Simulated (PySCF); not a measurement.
# AsBF2H4: NMR shifts and electronic excitations at several levels of theory, part 2 of 2

PySCF 2.14.0. Atoms count from 0. Earlier steps stand in the parts before.

## Step 10: TDDFT and polarisability: HF/def2-SVPD

The job: settings as JSON, then the geometry in Å.

```
{"job": {"kind": "uv", "xc": "HF", "basis": "def2-SVPD", "ip": true}, "charge": 0, "multiplicity": 1}
F     -1.518750     0.929368     0.864180
B     -1.861115     0.032037    -0.038041
F     -1.942064    -1.221265     0.351537
As     1.344944    -0.077028    -0.323316
H     -2.162050     0.360932    -1.153192
H      2.658280    -0.602558    -0.884996
H      1.951894     1.256478     0.086188
H      1.584029    -0.697069     1.045323
```

With the program's defaults for keys left out, this is: TDDFT HF/def2-SVPD, vertical, gas phase, core orbitals frozen in the response.

Log:

```text
final grid: 68984 points
cycle   1  E = -2459.6645717489  dE = -8.021e-01  |g| = 5.747e-01  |ddm| = 3.104e+00
cycle   2  E = -2459.7288175439  dE = -6.425e-02  |g| = 2.982e-01  |ddm| = 9.125e-01
cycle   3  E = -2459.7436034571  dE = -1.479e-02  |g| = 5.155e-02  |ddm| = 2.816e-01
cycle   4  E = -2459.7445793903  dE = -9.759e-04  |g| = 1.001e-02  |ddm| = 1.224e-01
cycle   5  E = -2459.7446426952  dE = -6.330e-05  |g| = 2.143e-03  |ddm| = 3.525e-02
cycle   6  E = -2459.7446466822  dE = -3.987e-06  |g| = 4.986e-04  |ddm| = 9.371e-03
cycle   7  E = -2459.7446468275  dE = -1.452e-07  |g| = 1.715e-04  |ddm| = 1.643e-03
cycle   8  E = -2459.7446468386  dE = -1.109e-08  |g| = 3.442e-05  |ddm| = 4.101e-04
cycle   9  E = -2459.7446468392  dE = -6.203e-10  |g| = 7.733e-06  |ddm| = 1.158e-04
converged SCF energy = -2459.7446468392

Static polarisability (au): isotropic 48.299, principal 45.934 46.161 52.801

Singlet excitations
state   eV       nm        f      main configurations
  1   7.5188    164.9   0.10642   H->L+2 0.40, H->L+3 0.26, H->L+1 0.17
  2   7.5706    163.8   0.10212   H->L+2 0.45, H->L+3 0.21, H->L 0.11
  3   7.8340    158.3   0.27719   H->L+1 0.38, H->L+3 0.36, H->L 0.15
  4   9.1791    135.1   0.23404   H->L+4 0.32, H->L 0.24, H->L+8 0.15
  5   9.9430    124.7   0.00781   H->L+5 0.34, H->L+9 0.20, H->L+4 0.08
  6  10.0423    123.5   0.04358   H->L+7 0.29, H->L+4 0.23, H->L 0.17
  7  10.1202    122.5   0.00659   H-2->L+2 0.34, H-1->L+3 0.26
  8  10.1319    122.4   0.01256   H->L+7 0.14, H->L+10 0.13, H->L+5 0.12
  9  10.2698    120.7   0.00768   H-3->L+4 0.26, H-3->L+1 0.21, H->L+4 0.10
 10  10.4568    118.6   0.31135   H-2->L+1 0.50, H-2->L 0.21

Triplet excitations (Tamm-Dancoff, eV): 5.7393 5.8084 7.0226 8.2227
Vertical ionisation energy (delta-SCF) = 9.5483 eV
```

It took 6.1 s on 1 thread of Arm Neoverse V2, shared host; peak memory 0.61 GiB.

Frontier orbitals and where they lie:

| orbital | eV | atoms |
| --- | --- | --- |
| HOMO−3 | -15.07 | B1 35 %, H4 34 %, F2 15 % |
| HOMO−2 | -13.69 | As3 48 %, H5 30 %, H6 16 % |
| HOMO−1 | -13.67 | As3 48 %, H7 29 %, H6 18 % |
| HOMO | -10.59 | As3 66 %, H7 8 %, H6 8 % |
| LUMO | 2.29 | B1 64 %, As3 13 %, F2 6 % |
| LUMO+1 | 2.59 | As3 37 %, B1 17 %, H5 9 % |
| LUMO+2 | 3.26 | As3 56 %, H6 13 %, H7 9 % |

With each of the 10 states as a Gaussian band of 0.4 eV half-width at 1/e, the curve within the window shown has maxima at 160 nm (ε 17,000), 135 nm (ε 9,500), 119 nm (ε 14,000) L/(mol cm). Beyond the last state computed it falls off for lack of states. The curve at chosen wavelengths:

(nm, ε (L/mol/cm)): (115, 7397), (118, 13706), (120, 13217), (123, 7796), (125, 4716), (128, 3564), (130, 5176), (133, 8696), (135, 9492), (138, 7167), (140, 4630), (143, 1867), (145, 1249), (148, 2237), (150, 4204), (153, 8793), (155, 12239), (158, 16217), (160, 17262), (163, 16114), (165, 13961), (168, 9844), (170, 7163), (173, 3937), (175, 2444), (178, 1069)

Further results of this job:

| property | computed |
| --- | --- |
| dipole moment (D) | 1.12 |
| polarisability (Å³) | 7.16 |
| HOMO–LUMO gap (eV) | 12.88 |
| −ε(HOMO) (eV) | 10.59 |

## Step 11: Ultraviolet spectrum: LDA/def2-SVPD

Same as in step 10 but for these lines:

```diff
@@ -1,2 +1,2 @@
-{"job": {"kind": "uv", "xc": "HF", "basis": "def2-SVPD", "ip": true}, "charge": 0, "multiplicity": 1}
+{"job": {"kind": "uv", "xc": "LDA", "basis": "def2-SVPD", "ip": true}, "charge": 0, "multiplicity": 1}
 F     -1.518750     0.929368     0.864180
```

Level: TDDFT LDA/def2-SVPD, vertical, gas phase, core orbitals frozen in the response.

Log:

```text
coarse grid: 33000 points
cycle   1  E = -2457.5662829795  dE = -6.424e-01  |g| = 5.692e-01  |ddm| = 3.475e+00
cycle   2  E = -2457.4503529177  dE =  1.159e-01  |g| = 1.031e+00  |ddm| = 1.307e+00
cycle   3  E = -2457.6127379917  dE = -1.624e-01  |g| = 1.281e-01  |ddm| = 7.737e-01
cycle   4  E = -2457.6151589514  dE = -2.421e-03  |g| = 1.149e-02  |ddm| = 1.287e-01
cycle   5  E = -2457.6151851247  dE = -2.617e-05  |g| = 4.994e-03  |ddm| = 2.416e-02
cycle   6  E = -2457.6151940005  dE = -8.876e-06  |g| = 1.544e-03  |ddm| = 9.602e-03
final grid: 68984 points
cycle   7  E = -2457.6150552884  dE =  7.197e-07  |g| = 2.574e-03  |ddm| = 7.231e-03
cycle   8  E = -2457.6150528767  dE =  2.412e-06  |g| = 4.547e-03  |ddm| = 9.556e-03
cycle   9  E = -2457.6150565368  dE = -3.660e-06  |g| = 4.569e-04  |ddm| = 5.374e-03
cycle  10  E = -2457.6150565745  dE = -3.768e-08  |g| = 4.402e-05  |ddm| = 5.643e-04
cycle  11  E = -2457.6150565748  dE = -3.479e-10  |g| = 2.168e-05  |ddm| = 6.406e-05
converged SCF energy = -2457.6150565748

Static polarisability (au): isotropic 55.759, principal 50.903 51.261 65.112

Singlet excitations
state   eV       nm        f      main configurations
  1   5.6875    218.0   0.18702   H->L 0.97
  2   6.6321    186.9   0.09992   H->L+3 0.60, H->L+2 0.28, H->L+1 0.10
  3   6.9790    177.7   0.05677   H->L+1 0.75, H->L+3 0.16
  4   7.0141    176.8   0.04218   H->L+2 0.66, H->L+3 0.20
  5   7.6153    162.8   0.00641   H-2->L 0.70, H-1->L 0.18, H-3->L 0.11
  6   7.6727    161.6   0.03033   H-3->L 0.39, H-1->L 0.30, H-2->L 0.28
  7   7.8783    157.4   0.01417   H-1->L 0.48, H-3->L 0.46
  8   8.0284    154.4   0.01500   H->L+4 0.97
  9   8.3039    149.3   0.00522   H->L+5 0.99
 10   8.4721    146.3   0.00350   H-1->L+2 0.97

Triplet excitations (Tamm-Dancoff, eV): 5.2563 6.0086 6.0769 6.4042
Vertical ionisation energy (delta-SCF) = 10.4020 eV
Vertical electron affinity (delta-SCF) = -1.3497 eV
```

Run time: 22 s. Hardware: 1 thread of Arm Neoverse V2, shared host; peak memory 0.47 GiB.

This run: HOMO -7.01 eV, LUMO -1.64 eV; lowest singlet 5.69 eV.

## Step 12: Excited states and response: PBE/def2-SVPD

Same as in step 11 but for these lines:

```diff
@@ -1,2 +1,2 @@
-{"job": {"kind": "uv", "xc": "LDA", "basis": "def2-SVPD", "ip": true}, "charge": 0, "multiplicity": 1}
+{"job": {"kind": "uv", "xc": "PBE", "basis": "def2-SVPD", "ip": true}, "charge": 0, "multiplicity": 1}
 F     -1.518750     0.929368     0.864180
```

Level: TDDFT PBE/def2-SVPD, vertical, gas phase, core orbitals frozen in the response.

Log:

```text
coarse grid: 33000 points
cycle   1  E = -2461.8443174678  dE = -6.333e-01  |g| = 5.939e-01  |ddm| = 3.467e+00
cycle   2  E = -2461.7057786271  dE =  1.385e-01  |g| = 1.106e+00  |ddm| = 1.314e+00
cycle   3  E = -2461.8960585733  dE = -1.903e-01  |g| = 1.051e-01  |ddm| = 8.144e-01
cycle   4  E = -2461.8976966185  dE = -1.638e-03  |g| = 1.129e-02  |ddm| = 1.108e-01
cycle   5  E = -2461.8977140780  dE = -1.746e-05  |g| = 3.494e-03  |ddm| = 2.462e-02
cycle   6  E = -2461.8977174214  dE = -3.343e-06  |g| = 7.312e-04  |ddm| = 7.184e-03
final grid: 68984 points
cycle   7  E = -2461.8975785745  dE =  1.297e-07  |g| = 1.169e-03  |ddm| = 2.775e-03
cycle   8  E = -2461.8975779646  dE =  6.099e-07  |g| = 2.205e-03  |ddm| = 2.970e-03
cycle   9  E = -2461.8975788691  dE = -9.046e-07  |g| = 1.737e-04  |ddm| = 1.753e-03
cycle  10  E = -2461.8975788786  dE = -9.501e-09  |g| = 3.926e-05  |ddm| = 2.745e-04
cycle  11  E = -2461.8975788789  dE = -2.947e-10  |g| = 1.092e-05  |ddm| = 4.433e-05
converged SCF energy = -2461.8975788789

Static polarisability (au): isotropic 54.719, principal 50.241 50.565 63.352

Singlet excitations
state   eV       nm        f      main configurations
  1   5.8176    213.1   0.17809   H->L 0.96
  2   6.6477    186.5   0.09957   H->L+3 0.52, H->L+2 0.39, H->L+1 0.08
  3   6.9785    177.7   0.06223   H->L+1 0.81, H->L+3 0.11
  4   7.0217    176.6   0.04817   H->L+2 0.56, H->L+3 0.33
  5   7.8361    158.2   0.00841   H-2->L 0.55, H-1->L 0.28, H-3->L 0.13
  6   7.8828    157.3   0.00374   H->L+4 0.54, H-2->L 0.27, H-1->L 0.13
  7   7.8982    157.0   0.03521   H->L+4 0.41, H-3->L 0.22, H-1->L 0.18
  8   8.0426    154.2   0.01485   H-3->L 0.55, H-1->L 0.39
  9   8.2534    150.2   0.00508   H->L+5 1.00
 10   8.5348    145.3   0.00350   H-1->L+1 0.72, H-1->L+2 0.20

Triplet excitations (Tamm-Dancoff, eV): 5.3477 5.8282 5.9604 6.3885
Vertical ionisation energy (delta-SCF) = 10.2508 eV
Vertical electron affinity (delta-SCF) = -1.0647 eV
```

It took 34 s on 1 thread of Arm Neoverse V2, shared host; peak memory 0.47 GiB.

This run: HOMO -6.90 eV, LUMO -1.35 eV; lowest singlet 5.82 eV.

## Step 13: Run by run: NMR shifts

Shifts (ppm) of some atoms, chosen among heavy atoms and hydrogens apart, with basis size and wall time:

| run | H4 | H7 | H5 | F2 | F0 | B1 | As3 | functions | time |
| --- | --- | --- | --- | --- | --- | --- | --- | --- | --- |
| PBE0/6-31G* | 4.58 | 2.67 | 2.65 | -54.3 | -58.9 | 20.1 | 30 | 82 | 5.3 s |
| PBE0/def2-SVP | 4.21 | 2.58 | 2.57 | -39.3 | -41.3 | 20.8 | 5 | 94 | 5.5 s |
| PBE0/def2-TZVP | 4.78 | 2.65 | 2.69 | -61.0 | -60.4 | 21.3 | 22 | 165 | 13 s |
| PBE0/cc-pVDZ | 4.26 | 2.53 | 2.50 | -46.9 | -48.2 | 21.1 | 17 | 89 | 5.9 s |
| PBE0/cc-pVTZ | 4.66 | 2.57 | 2.60 | -59.2 | -59.5 | 21.1 | 27 | 189 | 15 s |
| PBE0/aug-cc-pVDZ | 4.83 | 2.61 | 2.65 | -58.4 | -57.3 | 18.1 | 20 | 141 | 10 s |
| PBE0/pcSseg-0 | 5.48 | 2.92 | 2.86 | -41.0 | -43.5 | 25.1 | 7 | 60 | 3.3 s |

## Step 14: Run by run: electronic excitations

Excitations and ground-state properties, with basis size and wall time:

| run | lowest singlet (eV) | brightest (eV) | f | gap (eV) | α (Å³) | μ (D) | functions | time |
| --- | --- | --- | --- | --- | --- | --- | --- | --- |
| HF/def2-SVPD | 7.52 | 10.46 | 0.311 | 12.88 | 7.16 | 1.12 | 136 | 6.1 s |
| LDA/def2-SVPD | 5.69 | 5.69 | 0.187 | 5.38 | 8.26 | 1.06 | 136 | 22 s |
| PBE/def2-SVPD | 5.82 | 5.82 | 0.178 | 5.55 | 8.11 | 0.97 | 136 | 34 s |

## Step 15: Outcome

The summary covers parts 1 to 2.

| quantity | value |
| --- | --- |
| point group | C1 |
| rotational constants (main isotopes) | 8.61, 1.53, 1.37 GHz |
| 1H shifts against TMS (PBE0/6-31G*) | 4.58, 2.67, 2.65, 2.57 ppm |
| 19F shifts against CFCl3 (PBE0/6-31G*) | -54.3, -58.9 ppm |
| 11B shifts against BF3·OEt2 (PBE0/6-31G*) | 20.1 ppm |
| 75As shifts against AsH3 (PBE0/6-31G*) | 30 ppm |
| lowest singlet (HF/def2-SVPD) | 7.52 eV (165 nm), f = 0.106 |
| brightest single state of those computed | state 10, 10.46 eV, f = 0.311 |
| lowest triplet | 5.74 eV |
| vertical ionisation energy (ΔSCF) | 9.55 eV |
| range of the shift of As3 | 5 to 30 ppm |
| range of the lowest singlet | 5.69 to 7.52 eV |

Single values in the summary come from the first run of each kind that ended normally (PBE0/6-31G*; HF/def2-SVPD), which need not be the best level. Over 11 steps the energy fell by 0.168 eV; of the close pairs, B1–As3 changed most, 2.832 to 3.221 Å. The structure rearranged or came apart on optimisation; the results belong to the end geometry, not to the formula as drawn. Shifts at one fixed geometry are not the observed spectrum, which averages over the motion. The first singlet state (HOMO→LUMO+2 0.40, HOMO→LUMO+3 0.26) lies at 7.52 eV and is bright; of the 10 states computed, the strongest absorption comes from state 10 at 10.46 eV (the last computed, so partners may be missing). The lowest triplet lies 1.78 eV below the lowest singlet (triplets in Tamm-Dancoff, singlets in full TDDFT). At HF/def2-SVPD, the highest states lie near or above the ionisation energy, where they hang on the basis. ΔSCF puts the ionisation energy at 9.55 eV, 1.04 eV below −ε(HOMO). In ppm, As3 moves most: its shift spreads over 24 ppm, from 5 (PBE0/def2-SVP) to 30 (PBE0/6-31G*). Part of that comes from the computed reference. The lowest singlet runs from 5.69 eV (LDA/def2-SVPD) to 7.52 eV (HF/def2-SVPD), while the orbital gap spans 5.38 to 12.88 eV: the excitation energy moves far less from run to run than the orbital gap does. The lowest state need not be the same one in every run. The runs solved for a few states only, so the brightest column depends on that window. Spin-orbit coupling is left out, which matters for shieldings and couplings at and beside the heavy atoms.
